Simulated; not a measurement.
# Li2GeN: one candidate of a structure search, part 2 of 3

Where does this trial cell of Li2GeN go when cell and atoms are let free?

DFT PBE, scalar-relativistic, plane waves, PAW. The steps go on from the part before.

### 3 A loose first relaxation

input.yaml: that of step 2 with these lines changed.

```diff
@@ -23 +23,6 @@
   eigenvalues: true
+relax:
+  adjacent_minimum: "off"
+  f_tol: 0.04
+  max_steps: 70
+  cell: { stress_tol: 0.4 }
```

On the command line:

```bash
$ dft run input.yaml --threads 1 --pin off --max-ram 2560MiB --backend cpu --events-out ev --progress --plain --runs-dir out
```

Standard output:

```text
Warning: RAYON_NUM_THREADS=1 ignored (pool sized by the plan → 1); use --threads N
Engine: dft, x86_64-unknown-linux-gnu
[... 5 set-up lines as earlier in the session ...]
  parameter kappa = 0.804
  parameter beta = 0.06672455060314922
  exchange = pbe_x(kappa = kappa, mu = beta*pi^2/3)
  correlation = pbe_c(beta = beta)
Crystal: 4 atoms, lattice volume = 52.023 Å³
Basis set: ecut = 420 eV, 1009 PW (Γ), exchange–correlation on 54×54×60 points (8 copies of the dense FFT grid, shifted against one another)
Bands: 17, of which v1, the nominal top of the filled ones, is band 13 counted from 1 (12 counted from 0)
[... 1 set-up line as earlier in the session ...]
Space group: P-6m2 (ITA 187), of the structure as read, at distance tolerance 3.7e-5 Å
k-points: 21 of 144 (time reversal used)
Non-local potential: Li, projectors of the file, l = 0: 3, l = 1: 2, l = 2: 1
Non-local potential: Ge, projectors of the file, l = 0: 2, l = 1: 2, l = 2: 3, l = 3: 1
Non-local potential: N, projectors of the file, l = 0: 2, l = 1: 2, l = 2: 1
PAW form: soft (Blöchl's): semilocal exchange-correlation on the pseudo side does not see the compensation charge
PAW one-centre angular grid: Li, 110 points (default); XC on 64 Gauss nodes
PAW one-centre angular grid: Ge, 590 points (default); XC on 64 Gauss nodes
PAW one-centre angular grid: N, 110 points (default); XC on 64 Gauss nodes
Initial density: superposition of atomic densities (neutral atoms: chi_scale 0, normalization atom), corrected by the library's trained network
Initial wavefunctions: pseudopotential atomic-orbital guess
Functional: x = pbe(κ = 0.804, μ = 0.2195149727645171), c = pbe(β = 0.06672455060314922)
SCF iter   1: F=—  HF=-5087.078978 eV  |F-HF|=—  |Δ(HF+E_count)|=         —  Δρ=3.68e-3  dr2=1.52e-2  ethr=1.77e-3  ⟨swp⟩=5.6  Hψ=1713  notcnv=0
preconditioner: auto → none  [insulator: Δε(μ)=0.108 eV  Ē_g=9.791 eV  σ=0.100 eV  W_gap=0.55  n_scr=8 (ndim 8)  ℏωp=17.1 eV  f_vac=0.004  D(μ)=1.20/eV (n_scr^D=8)  ε∞_Penn≈4.0]
SCF iter   2: F=—  HF=-5087.075764 eV  |F-HF|=—  |Δ(HF+E_count)|=   3.21e-3  Δρ=1.58e-3  dr2=1.67e-3  ethr=6.09e-5  ⟨swp⟩=1.0  Hψ=526  notcnv=0
SCF iter   3: F=—  HF=-5087.075830 eV  |F-HF|=—  |Δ(HF+E_count)|=   6.65e-5  Δρ=4.00e-4  dr2=7.29e-5  ethr=6.69e-6  ⟨swp⟩=2.0  Hψ=565  notcnv=0
SCF iter   4: F=—  HF=-5087.075781 eV  |F-HF|=—  |Δ(HF+E_count)|=   4.92e-5  Δρ=1.76e-4  dr2=1.19e-5  ethr=2.91e-7  ⟨swp⟩=2.0  Hψ=555  notcnv=0
SCF iter   5: F=—  HF=-5087.075795 eV  |F-HF|=—  |Δ(HF+E_count)|=   1.34e-5  Δρ=3.94e-5  dr2=5.68e-7  ethr=4.74e-8  ⟨swp⟩=2.7  Hψ=557  notcnv=0
SCF iter   6: F=-5087.075794 eV  HF=-5087.075794 eV  |F-HF|=2.26e-9  |Δ(HF+E_count)|=   8.35e-8  Δρ=3.00e-6  dr2=2.97e-9  ethr=4.00e-10  ⟨swp⟩=6.1  Hψ=1579  notcnv=0
SCF 1 converged in 6 iterations: F = -5087.075794 eV  dr2 = 2.97e-9
relax step   1: F+E_penalty+E_count = -5087.07579446 eV  Δ(F+E_penalty+E_count) = +0.000e0 eV  max|allowed force component| = 1.758e-16 eV/Å  Δτ_max = 0.0000 Å  P = +5.724 GPa  Ω = 52.023 Å³  (6 SCF iters, dr2 threshold 1.00e-7 eV, accepted)
Crystal: 4 atoms, lattice volume = 55.170 Å³
Basis set: ecut = 420 eV, 1105 PW (Γ), exchange–correlation on 54×54×60 points (8 copies of the dense FFT grid, shifted against one another)
Initial density: handed on by an earlier stage of this run
Initial wavefunctions: those handed on with the density
iter 1 solved again at ethr=4.23e-5 eV; its pass at ethr=3.10e-3 eV (dr2=1.06e-2 eV) is discarded
SCF iter   1: F=—  HF=-5087.435411 eV  |F-HF|=—  |Δ(HF+E_count)|=         —  Δρ=5.81e-3  dr2=1.08e-2  ethr=4.23e-5  ⟨swp⟩=1.2  Hψ=2272  notcnv=0
preconditioner: auto → none  [metal: Δε(μ)=0.084 eV  Ē_g=9.702 eV  σ=0.100 eV  W_gap=0.40  n_scr=8 (ndim 8)  ℏωp=16.6 eV  f_vac=0.005  D(μ)=1.25/eV (n_scr^D=8)]
SCF iter   2: F=—  HF=-5087.432252 eV  |F-HF|=—  |Δ(HF+E_count)|=   3.16e-3  Δρ=2.48e-3  dr2=1.63e-3  ethr=4.23e-5  ⟨swp⟩=1.7  Hψ=405  notcnv=0
SCF iter   3: F=—  HF=-5087.431851 eV  |F-HF|=—  |Δ(HF+E_count)|=   4.01e-4  Δρ=2.38e-4  dr2=1.35e-5  ethr=6.52e-6  ⟨swp⟩=2.0  Hψ=464  notcnv=0
SCF iter   4: F=—  HF=-5087.431820 eV  |F-HF|=—  |Δ(HF+E_count)|=   3.04e-5  Δρ=3.00e-5  dr2=2.87e-7  ethr=5.39e-8  ⟨swp⟩=2.0  Hψ=618  notcnv=0
iter 5 did not close the SCF: its close was put off for the readings that it lacked (scf_convergence_deferred on its scf_iter line)
SCF iter   5: F=-5087.431820 eV  HF=-5087.431821 eV  |F-HF|=2.06e-7  |Δ(HF+E_count)|=   1.61e-7  Δρ=1.48e-5  dr2=8.11e-8  ethr=1.15e-9  ⟨swp⟩=2.0  Hψ=618  notcnv=0
SCF iter   6: F=-5087.431821 eV  HF=-5087.431821 eV  |F-HF|=1.45e-10  |Δ(HF+E_count)|=   8.25e-8  Δρ=1.96e-6  dr2=1.43e-9  ethr=3.24e-10  ⟨swp⟩=2.0  Hψ=1273  notcnv=0
SCF 2 converged in 6 iterations: F = -5087.431821 eV  dr2 = 1.43e-9
relax step   2: F+E_penalty+E_count = -5087.43182057 eV  Δ(F+E_penalty+E_count) = -3.560e-1 eV  max|allowed force component| = 6.708e-17 eV/Å  Δτ_max = 0.0000 Å  P = +3.014 GPa  Ω = 55.170 Å³  energy of the carried Pulay correction = -3.701e-3 eV  (6 SCF iters, dr2 threshold 4.00e-7 eV, accepted)
Crystal: 4 atoms, lattice volume = 58.364 Å³
Basis set: ecut = 420 eV, 1141 PW (Γ), exchange–correlation on 54×54×60 points (8 copies of the dense FFT grid, shifted against one another)
iter 1 solved again at ethr=4.85e-5 eV; its pass at ethr=3.10e-3 eV (dr2=1.21e-2 eV) is discarded
SCF iter   1: F=—  HF=-5087.558516 eV  |F-HF|=—  |Δ(HF+E_count)|=         —  Δρ=5.18e-3  dr2=1.21e-2  ethr=4.85e-5  ⟨swp⟩=1.1  Hψ=2365  notcnv=0
preconditioner: auto → Resta (q_TF=auto, 2.369 Å⁻¹)  ε∞=3.8  [insulator: Δε(μ)=0.277 eV  Ē_g=9.579 eV  σ=0.100 eV  W_gap=0.80  n_scr=20 (ndim 8)  ℏωp=16.1 eV  f_vac=0.011  D(μ)=0.68/eV (n_scr^D=0)  ε∞_Penn≈3.8]
SCF iter   2: F=—  HF=-5087.556553 eV  |F-HF|=—  |Δ(HF+E_count)|=   1.96e-3  Δρ=2.78e-3  dr2=4.11e-3  ethr=4.85e-5  ⟨swp⟩=2.0  Hψ=468  notcnv=0
SCF iter   3: F=—  HF=-5087.555950 eV  |F-HF|=—  |Δ(HF+E_count)|=   6.03e-4  Δρ=1.43e-3  dr2=8.01e-4  ethr=1.64e-5  ⟨swp⟩=2.0  Hψ=395  notcnv=0
SCF iter   4: F=—  HF=-5087.555880 eV  |F-HF|=—  |Δ(HF+E_count)|=   7.01e-5  Δρ=4.24e-4  dr2=9.00e-5  ethr=3.20e-6  ⟨swp⟩=2.3  Hψ=496  notcnv=0
SCF iter   5: F=—  HF=-5087.555874 eV  |F-HF|=—  |Δ(HF+E_count)|=   6.15e-6  Δρ=1.20e-4  dr2=7.90e-6  ethr=3.60e-7  ⟨swp⟩=2.1  Hψ=566  notcnv=0
SCF iter   6: F=—  HF=-5087.555870 eV  |F-HF|=—  |Δ(HF+E_count)|=   4.18e-6  Δρ=3.37e-5  dr2=3.31e-7  ethr=1.60e-9  ⟨swp⟩=4.8  Hψ=1945  notcnv=0
SCF iter   7: F=-5087.555869 eV  HF=-5087.555869 eV  |F-HF|=9.77e-9  |Δ(HF+E_count)|=   1.08e-7  Δρ=5.35e-6  dr2=1.81e-8  ethr=1.33e-9  ⟨swp⟩=5.0  Hψ=1543  notcnv=0
SCF 3 converged in 7 iterations: F = -5087.555869 eV  dr2 = 1.81e-8
relax step   3: F+E_penalty+E_count = -5087.55586946 eV  Δ(F+E_penalty+E_count) = -1.240e-1 eV  max|allowed force component| = 6.245e-17 eV/Å  Δτ_max = 0.0000 Å  P = +1.286 GPa  Ω = 58.364 Å³  energy of the carried Pulay correction = -7.241e-3 eV  (7 SCF iters, dr2 threshold 4.00e-7 eV, accepted)
Crystal: 4 atoms, lattice volume = 59.816 Å³
Basis set: ecut = 420 eV, 1147 PW (Γ), exchange–correlation on 54×54×60 points (8 copies of the dense FFT grid, shifted against one another)
iter 1 solved again at ethr=2.64e-6 eV; its pass at ethr=3.10e-3 eV (dr2=6.60e-4 eV) is discarded
SCF iter   1: F=—  HF=-5087.560319 eV  |F-HF|=—  |Δ(HF+E_count)|=         —  Δρ=8.51e-4  dr2=3.55e-4  ethr=2.64e-6  ⟨swp⟩=2.3  Hψ=2273  notcnv=0
preconditioner: auto → Resta (q_TF=auto, 2.359 Å⁻¹)  ε∞=3.8  [insulator: Δε(μ)=0.295 eV  Ē_g=9.435 eV  σ=0.100 eV  W_gap=0.85  n_scr=20 (ndim 8)  ℏωp=15.9 eV  f_vac=0.012  D(μ)=0.69/eV (n_scr^D=0)  ε∞_Penn≈3.8]
SCF iter   2: F=—  HF=-5087.560225 eV  |F-HF|=—  |Δ(HF+E_count)|=   9.35e-5  Δρ=3.70e-4  dr2=1.16e-4  ethr=1.42e-6  ⟨swp⟩=3.0  Hψ=593  notcnv=0
SCF iter   3: F=—  HF=-5087.560213 eV  |F-HF|=—  |Δ(HF+E_count)|=   1.23e-5  Δρ=2.28e-4  dr2=3.97e-5  ethr=4.66e-7  ⟨swp⟩=2.0  Hψ=380  notcnv=0
SCF iter   4: F=—  HF=-5087.560217 eV  |F-HF|=—  |Δ(HF+E_count)|=   3.70e-6  Δρ=6.39e-5  dr2=4.36e-6  ethr=1.59e-7  ⟨swp⟩=2.1  Hψ=480  notcnv=0
SCF iter   5: F=—  HF=-5087.560218 eV  |F-HF|=—  |Δ(HF+E_count)|=   1.32e-6  Δρ=3.68e-5  dr2=9.39e-7  ethr=1.74e-8  ⟨swp⟩=2.0  Hψ=556  notcnv=0
SCF iter   6: F=-5087.560219 eV  HF=-5087.560219 eV  |F-HF|=4.02e-8  |Δ(HF+E_count)|=   4.96e-7  Δρ=6.65e-6  dr2=2.97e-8  ethr=1.60e-9  ⟨swp⟩=5.3  Hψ=1622  notcnv=0
SCF 4 converged in 6 iterations: F = -5087.560219 eV  dr2 = 2.97e-8
relax step   4: F+E_penalty+E_count = -5087.56021855 eV  Δ(F+E_penalty+E_count) = -4.349e-3 eV  max|allowed force component| = 5.974e-17 eV/Å  Δτ_max = 0.0000 Å  P = -0.107 GPa  Ω = 59.816 Å³  energy of the carried Pulay correction = -8.724e-3 eV  (6 SCF iters, dr2 threshold 4.00e-7 eV, accepted)
Crystal: 4 atoms, lattice volume = 59.796 Å³
iter 1 solved again at ethr=1.56e-7 eV; its pass at ethr=3.10e-3 eV (dr2=3.90e-5 eV) is discarded
SCF iter   1: F=—  HF=-5087.560402 eV  |F-HF|=—  |Δ(HF+E_count)|=         —  Δρ=3.07e-4  dr2=4.88e-5  ethr=1.56e-7  ⟨swp⟩=2.0  Hψ=2019  notcnv=0
preconditioner: auto → Resta (q_TF=auto, 2.359 Å⁻¹)  ε∞=3.8  [insulator: Δε(μ)=0.302 eV  Ē_g=9.443 eV  σ=0.100 eV  W_gap=0.86  n_scr=20 (ndim 8)  ℏωp=15.9 eV  f_vac=0.009  D(μ)=0.70/eV (n_scr^D=0)  ε∞_Penn≈3.8]
SCF iter   2: F=—  HF=-5087.560393 eV  |F-HF|=—  |Δ(HF+E_count)|=   9.38e-6  Δρ=1.46e-4  dr2=1.09e-5  ethr=1.56e-7  ⟨swp⟩=1.9  Hψ=398  notcnv=0
iter 3 did not close the SCF: its close was put off for the readings that it lacked (scf_convergence_deferred on its scf_iter line)
SCF iter   3: F=-5087.560391 eV  HF=-5087.560391 eV  |F-HF|=5.34e-8  |Δ(HF+E_count)|=   2.30e-6  Δρ=1.83e-5  dr2=3.01e-7  ethr=4.36e-8  ⟨swp⟩=2.0  Hψ=452  notcnv=0
iter 4 did not close the SCF: its close was put off for the readings that it lacked (scf_convergence_deferred on its scf_iter line)
SCF iter   4: F=-5087.560391 eV  HF=-5087.560391 eV  |F-HF|=8.07e-8  |Δ(HF+E_count)|=   2.03e-8  Δρ=8.97e-6  dr2=4.08e-8  ethr=1.20e-9  ⟨swp⟩=2.0  Hψ=572  notcnv=0
iter 5 did not close the SCF: its close was put off for the readings that it lacked (scf_convergence_deferred on its scf_iter line)
SCF iter   5: F=-5087.560391 eV  HF=-5087.560391 eV  |F-HF|=1.64e-9  |Δ(HF+E_count)|=   3.42e-8  Δρ=3.24e-6  dr2=5.93e-9  ethr=1.63e-10  ⟨swp⟩=2.0  Hψ=567  notcnv=0
SCF iter   6: F=-5087.560391 eV  HF=-5087.560391 eV  |F-HF|=3.48e-10  |Δ(HF+E_count)|=   2.41e-9  Δρ=6.87e-7  dr2=3.45e-10  ethr=2.37e-11  ⟨swp⟩=1.2  Hψ=1060  notcnv=0
SCF 5 converged in 6 iterations: F = -5087.560391 eV  dr2 = 3.45e-10
relax step   5: F+E_penalty+E_count = -5087.56039059 eV  Δ(F+E_penalty+E_count) = -1.720e-4 eV  max|allowed force component| = 1.064e-16 eV/Å  Δτ_max = 0.0000 Å  P = +0.002 GPa  Ω = 59.796 Å³  energy of the carried Pulay correction = -8.711e-3 eV  (6 SCF iters, dr2 threshold 4.00e-7 eV, accepted)
Basis set: ecut = 420 eV, 1147 PW (Γ), exchange–correlation on 60×60×54 points (8 copies of the dense FFT grid, shifted against one another)
Initial wavefunctions: pseudopotential atomic-orbital guess (no wavefunctions were taken with the density)
iter 1 solved again at ethr=3.05e-6 eV; its pass at ethr=3.10e-3 eV (dr2=7.63e-4 eV) is discarded
SCF iter   1: F=—  HF=-5087.545042 eV  |F-HF|=—  |Δ(HF+E_count)|=         —  Δρ=2.82e-3  dr2=6.86e-4  ethr=3.05e-6  ⟨swp⟩=2.0  Hψ=2326  notcnv=0
preconditioner: auto → Resta (q_TF=auto, 2.359 Å⁻¹)  ε∞=3.8  [insulator: Δε(μ)=0.305 eV  Ē_g=9.460 eV  σ=0.100 eV  W_gap=0.86  n_scr=20 (ndim 8)  ℏωp=15.9 eV  f_vac=0.011  D(μ)=0.70/eV (n_scr^D=0)  ε∞_Penn≈3.8]
SCF iter   2: F=—  HF=-5087.579056 eV  |F-HF|=—  |Δ(HF+E_count)|=   3.40e-2  Δρ=1.51e-3  dr2=4.08e-4  ethr=2.75e-6  ⟨swp⟩=2.0  Hψ=471  notcnv=0
SCF iter   3: F=—  HF=-5087.584071 eV  |F-HF|=—  |Δ(HF+E_count)|=   5.02e-3  Δρ=1.01e-3  dr2=3.34e-5  ethr=1.63e-6  ⟨swp⟩=2.0  Hψ=401  notcnv=0
SCF iter   4: F=—  HF=-5087.589619 eV  |F-HF|=—  |Δ(HF+E_count)|=   5.55e-3  Δρ=2.04e-4  dr2=2.87e-6  ethr=1.34e-7  ⟨swp⟩=2.0  Hψ=470  notcnv=0
SCF iter   5: F=—  HF=-5087.589830 eV  |F-HF|=—  |Δ(HF+E_count)|=   2.11e-4  Δρ=2.78e-5  dr2=3.86e-7  ethr=1.15e-8  ⟨swp⟩=2.0  Hψ=575  notcnv=0
SCF iter   6: F=—  HF=-5087.589830 eV  |F-HF|=—  |Δ(HF+E_count)|=   1.85e-8  Δρ=1.10e-5  dr2=1.10e-7  ethr=1.55e-9  ⟨swp⟩=2.0  Hψ=564  notcnv=0
SCF iter   7: F=-5087.589830 eV  HF=-5087.589830 eV  |F-HF|=6.92e-9  |Δ(HF+E_count)|=   6.05e-8  Δρ=1.77e-6  dr2=2.25e-9  ethr=1.02e-11  ⟨swp⟩=3.3  Hψ=1420  notcnv=0
the search or the solves at the SCF's close seem to have found levels that the self-consistency loop had missed (the run counts 1). By its estimate they hold under 1e-12 electrons; where the run keeps them, the occupations were computed again with them
SCF 6 converged in 7 iterations: F = -5087.589830 eV  dr2 = 2.25e-9
relax step   6: F+E_penalty+E_count = -5087.58982996 eV  Δ(F+E_penalty+E_count) = -2.944e-2 eV  max|allowed force component| = 1.388e-16 eV/Å  Δτ_max = 0.0000 Å  P = +0.629 GPa  Ω = 59.796 Å³  stress off target by 8.71e-1 GPa  SCF on the basis re-selected at this cell (its energy is not comparable with the rows above)  (7 SCF iters)
basis re-selected at this cell: Δ(F+E_penalty+E_count) = -2.944e-2 eV, ΔP = +0.628 GPa vs the last step (what re-selecting the basis moved, of the pressure what is left beyond the Pulay correction that the steps carried, after the strain that the cell walked since its last selection, with what the two solves' SCF thresholds leave and, on support functions, any second-order correction that the steps lacked; it is no measure of the basis error at this ecutwfc). The dense FFT grid was sized anew with the basis: this SCF ran on 30×30×27 points, the steps before it on 27×27×30, so part of this shift can come from that change (see relax.cell in the input reference). This SCF's stress stands 8.71e-1 GPa from its target on what of the cell is left free (relax.cell.stress_tol is 4.00e-1 GPa) and its largest allowed force component is 1.39e-16 eV/Å (relax.f_tol is 4.00e-2 eV/Å): not within both, so this SCF does not close the relaxation
Crystal: 4 atoms, lattice volume = 60.621 Å³
Basis set: ecut = 420 eV, 1159 PW (Γ), exchange–correlation on 60×60×54 points (8 copies of the dense FFT grid, shifted against one another)
iter 1 solved again at ethr=1.88e-7 eV; its pass at ethr=3.10e-3 eV (dr2=4.69e-5 eV) is discarded
SCF iter   1: F=—  HF=-5087.591718 eV  |F-HF|=—  |Δ(HF+E_count)|=         —  Δρ=3.79e-4  dr2=6.39e-5  ethr=1.88e-7  ⟨swp⟩=2.7  Hψ=2282  notcnv=0
preconditioner: auto → Resta (q_TF=auto, 2.354 Å⁻¹)  ε∞=3.8  [insulator: Δε(μ)=0.317 eV  Ē_g=9.391 eV  σ=0.100 eV  W_gap=0.89  n_scr=20 (ndim 8)  ℏωp=15.8 eV  f_vac=0.012  D(μ)=0.69/eV (n_scr^D=0)  ε∞_Penn≈3.8]
SCF iter   2: F=—  HF=-5087.591634 eV  |F-HF|=—  |Δ(HF+E_count)|=   8.44e-5  Δρ=2.18e-4  dr2=2.30e-5  ethr=1.88e-7  ⟨swp⟩=2.1  Hψ=556  notcnv=0
SCF iter   3: F=—  HF=-5087.591632 eV  |F-HF|=—  |Δ(HF+E_count)|=   1.67e-6  Δρ=1.19e-4  dr2=8.75e-6  ethr=9.20e-8  ⟨swp⟩=2.2  Hψ=452  notcnv=0
SCF iter   4: F=—  HF=-5087.591634 eV  |F-HF|=—  |Δ(HF+E_count)|=   1.87e-6  Δρ=2.45e-5  dr2=7.01e-7  ethr=3.50e-8  ⟨swp⟩=2.2  Hψ=473  notcnv=0
SCF iter   5: F=-5087.591634 eV  HF=-5087.591634 eV  |F-HF|=6.69e-9  |Δ(HF+E_count)|=   3.40e-7  Δρ=1.41e-5  dr2=1.18e-7  ethr=1.60e-9  ⟨swp⟩=5.0  Hψ=1455  notcnv=0
SCF 7 converged in 5 iterations: F = -5087.591634 eV  dr2 = 1.18e-7
relax step   7: F+E_penalty+E_count = -5087.59163432 eV  Δ(F+E_penalty+E_count) = -1.804e-3 eV  max|allowed force component| = 6.014e-17 eV/Å  Δτ_max = 0.0000 Å  P = +0.129 GPa  Ω = 60.621 Å³  energy of the carried Pulay correction = -8.800e-4 eV  (5 SCF iters, dr2 threshold 4.00e-7 eV, accepted)
iter 1 solved again at ethr=2.31e-7 eV; its pass at ethr=3.10e-3 eV (dr2=5.77e-5 eV) is discarded
SCF iter   1: F=—  HF=-5087.588394 eV  |F-HF|=—  |Δ(HF+E_count)|=         —  Δρ=5.56e-4  dr2=8.99e-6  ethr=2.31e-7  ⟨swp⟩=2.9  Hψ=2474  notcnv=0
preconditioner: auto → Resta (q_TF=auto, 2.354 Å⁻¹)  ε∞=3.8  [insulator: Δε(μ)=0.317 eV  Ē_g=9.390 eV  σ=0.100 eV  W_gap=0.89  n_scr=20 (ndim 8)  ℏωp=15.8 eV  f_vac=0.010  D(μ)=0.69/eV (n_scr^D=0)  ε∞_Penn≈3.8]
SCF iter   2: F=—  HF=-5087.591400 eV  |F-HF|=—  |Δ(HF+E_count)|=   3.01e-3  Δρ=2.87e-4  dr2=5.11e-6  ethr=3.60e-8  ⟨swp⟩=2.0  Hψ=470  notcnv=0
SCF iter   3: F=—  HF=-5087.591998 eV  |F-HF|=—  |Δ(HF+E_count)|=   5.98e-4  Δρ=1.80e-4  dr2=6.17e-7  ethr=2.04e-8  ⟨swp⟩=2.0  Hψ=427  notcnv=0
SCF iter   4: F=—  HF=-5087.592367 eV  |F-HF|=—  |Δ(HF+E_count)|=   3.68e-4  Δρ=6.08e-5  dr2=2.14e-7  ethr=2.47e-9  ⟨swp⟩=2.0  Hψ=590  notcnv=0
SCF iter   5: F=—  HF=-5087.592412 eV  |F-HF|=—  |Δ(HF+E_count)|=   4.51e-5  Δρ=7.76e-6  dr2=3.69e-8  ethr=8.56e-10  ⟨swp⟩=2.9  Hψ=612  notcnv=0
SCF iter   6: F=—  HF=-5087.592412 eV  |F-HF|=—  |Δ(HF+E_count)|=   3.50e-7  Δρ=3.46e-6  dr2=1.40e-8  ethr=1.47e-10  ⟨swp⟩=2.0  Hψ=560  notcnv=0
SCF iter   7: F=-5087.592412 eV  HF=-5087.592412 eV  |F-HF|=7.00e-11  |Δ(HF+E_count)|=   7.16e-9  Δρ=4.32e-7  dr2=1.81e-10  ethr=1.02e-11  ⟨swp⟩=2.6  Hψ=1200  notcnv=0
SCF 8 converged in 7 iterations: F = -5087.592412 eV  dr2 = 1.81e-10
relax step   8: F+E_penalty+E_count = -5087.59241198 eV  Δ(F+E_penalty+E_count) = -7.777e-4 eV  max|allowed force component| = 8.789e-17 eV/Å  Δτ_max = 0.0000 Å  P = +0.131 GPa  Ω = 60.621 Å³  stress off target by 1.75e-1 GPa  SCF on the basis re-selected at this cell (its energy is not comparable with the rows above)  (7 SCF iters)
basis re-selected at this cell: Δ(F+E_penalty+E_count) = -7.777e-4 eV, ΔP = +0.002 GPa vs the last step (what re-selecting the basis moved, of the pressure what is left beyond the Pulay correction that the steps carried, after the strain that the cell walked since its last selection, with what the two solves' SCF thresholds leave and, on support functions, any second-order correction that the steps lacked; it is no measure of the basis error at this ecutwfc). This SCF's stress stands 1.75e-1 GPa from its target on what of the cell is left free (relax.cell.stress_tol is 4.00e-1 GPa) and its largest allowed force component is 8.79e-17 eV/Å (relax.f_tol is 4.00e-2 eV/Å): within both
SCF converged after 7 iterations
Free energy (F): -5087.592412 eV
Harris-Foulkes:  -5087.592412 eV  (|F-HF|=7.00e-11)
Internal energy: -5087.588952 eV  (E = F + TS)
E sigma→0 (E₀):  -5087.590682 eV
Entropy (-TS):   -0.003460 eV (-0.865 meV/atom)
Fermi energy:    5.136713 eV
--- Per-component energies (eV) ---
  E_band       = -364.210998
  E_kinetic    = 280.071620
  E_local      = -3244.041968  (includes V_loc(G=0)·N_el)
  E_nonlocal   = 398.008560
  E_hartree    = 1361.404178
  E_xc         = -155.944493
  E_vxc        = -166.989084  (∫ρ·V_xc dr)
  E_paw        = -2187.040839  (= ΣΔE_a)
  E_vpaw       = -354.068744  (= ΣTr[D̂ρ^β])
  E_aug_tail   = 0.000673  (compensation charges beyond the density's cutoff)
  E_ewald      = -1540.046683
  E_smearing   = -0.003460  (= −TS)
  E_closure    = -0.000000  (closes the sum)
  Σ components = -5087.592412   (vs F -5087.592412, Δ=0.00e0)
--- Forces (eV/Å), atoms counted from 1 ---
  atom   1  Li     0.00000000     0.00000000    -0.00000000
  atom   2  Li     0.00000000    -0.00000000    -0.00000000
  atom   3  Ge    -0.00000000    -0.00000000     0.00000000
  atom   4  N      0.00000000     0.00000000    -0.00000000
  max |Σ_I F_I| component: 1.85e-17 eV/Å
--- Stress (GPa, compression-positive) ---
        0.175087       0.000000       0.000000
        0.000000       0.175087      -0.000000
        0.000000      -0.000000       0.042549
  P = ⅓ Tr σ = 0.1309 GPa (1.309 kbar)
--- Band table (eV; the first three rows and the last of 21) ---
  k-point 0: bands = ["-41.4944", "-41.2877", "-19.2506", "-19.1993", "-19.1993", "-19.1453", "-19.1453", "-9.5812", "-0.4649", "-0.3890", "2.1314", "2.1314", "7.6059", "7.9975", "7.9975", "9.4318", "9.4318"]
  k-point 1: bands = ["-41.4942", "-41.2877", "-19.2323", "-19.1992", "-19.1992", "-19.1477", "-19.1477", "-9.3576", "-3.4015", "2.5285", "2.5285", "3.1320", "7.0948", "7.0948", "7.8147", "9.3469", "9.7776"]
  k-point 2: bands = ["-41.4939", "-41.2877", "-19.2140", "-19.1991", "-19.1991", "-19.1502", "-19.1502", "-9.0711", "-4.6662", "3.1045", "3.1045", "5.5339", "6.0202", "6.0202", "6.5310", "10.8176", "10.8176"]
  k-point 20: bands = ["-41.4935", "-41.2874", "-19.2133", "-19.1966", "-19.1950", "-19.1513", "-19.1511", "-8.9740", "-4.1815", "2.0144", "2.5105", "2.6846", "4.0220", "6.7135", "9.3394", "10.9147", "11.8175"]
--- Relaxed structure (6 steps of the walk, 6 accepted, 2 SCFs on fresh bases) ---
  F+E_penalty+E_count = -5087.59241198 eV   max|allowed force component| = 8.789e-17 eV/Å   (the final SCF, on the basis selected at the relaxed cell)
  cell:  # Å, volume = 60.6208 Å³
    - [4.198359857149714, -3.1898140899479654e-9, -3.207953885572841e-18]
    - [-2.099179925812397, 3.635886292115366, 1.6039769406756317e-18]
    - [-3.513329886145489e-18, -1.860556704268652e-33, 3.9712891060071063]
  atoms:
    - { symbol: Li, position: [0.33333333333333326, 0.6666666666666669, -3.500833222611056e-34] }
    - { symbol: Li, position: [-6.476300983873248e-17, 2.775557571902651e-17, 0.49999999999999994] }
    - { symbol: Ge, position: [0.6666666666666666, 0.33333333333333326, 0.49999999999999994] }
    - { symbol: N, position: [0.6666666666666666, 0.33333333333333326, 9.62964972193618e-35] }
```

Run time: 39 s. Hardware: 1 thread of Intel Xeon at 2.50GHz (Skylake/Cascade Lake), shared host; peak memory 0.37 GiB.

The steps of the relaxation:

```csv
step,energy from step 1 (eV/cell),largest force component (eV/Å),pressure (GPa),volume (Å³)
1,0.0000,0.0000,5.72,52.02
2,-0.3560,0.0000,3.01,55.17
3,-0.4801,0.0000,1.29,58.36
4,-0.4844,0.0000,-0.11,59.82
5,-0.4846,0.0000,0.00,59.80
6,-0.5140,0.0000,0.63,59.80
7,-0.5158,0.0000,0.13,60.62
8,-0.5166,0.0000,0.13,60.62
```

Step 1 is the start. Steps 6, 8 each repeat the geometry before them on a plane-wave basis chosen anew, so the energy can jump there without any move.

|  | before | after | change |
| --- | --- | --- | --- |
| a (Å) | 3.799 | 4.198 | +10.5 % |
| b (Å) | 3.799 | 4.198 | +10.5 % |
| c (Å) | 4.161 | 3.971 | -4.6 % |
| volume (Å³/atom) | 13.01 | 15.16 | +16.5 % |
| shortest distance (Å) | 2.081 | 1.986 | -4.6 % |
| space group (0.01 Å) | P-6m2 | P-6m2 | same |

Forces and stress were held to the start's 12 operations: a distortion of lower symmetry was not tested.

(Part 2 of 3 ends here.)
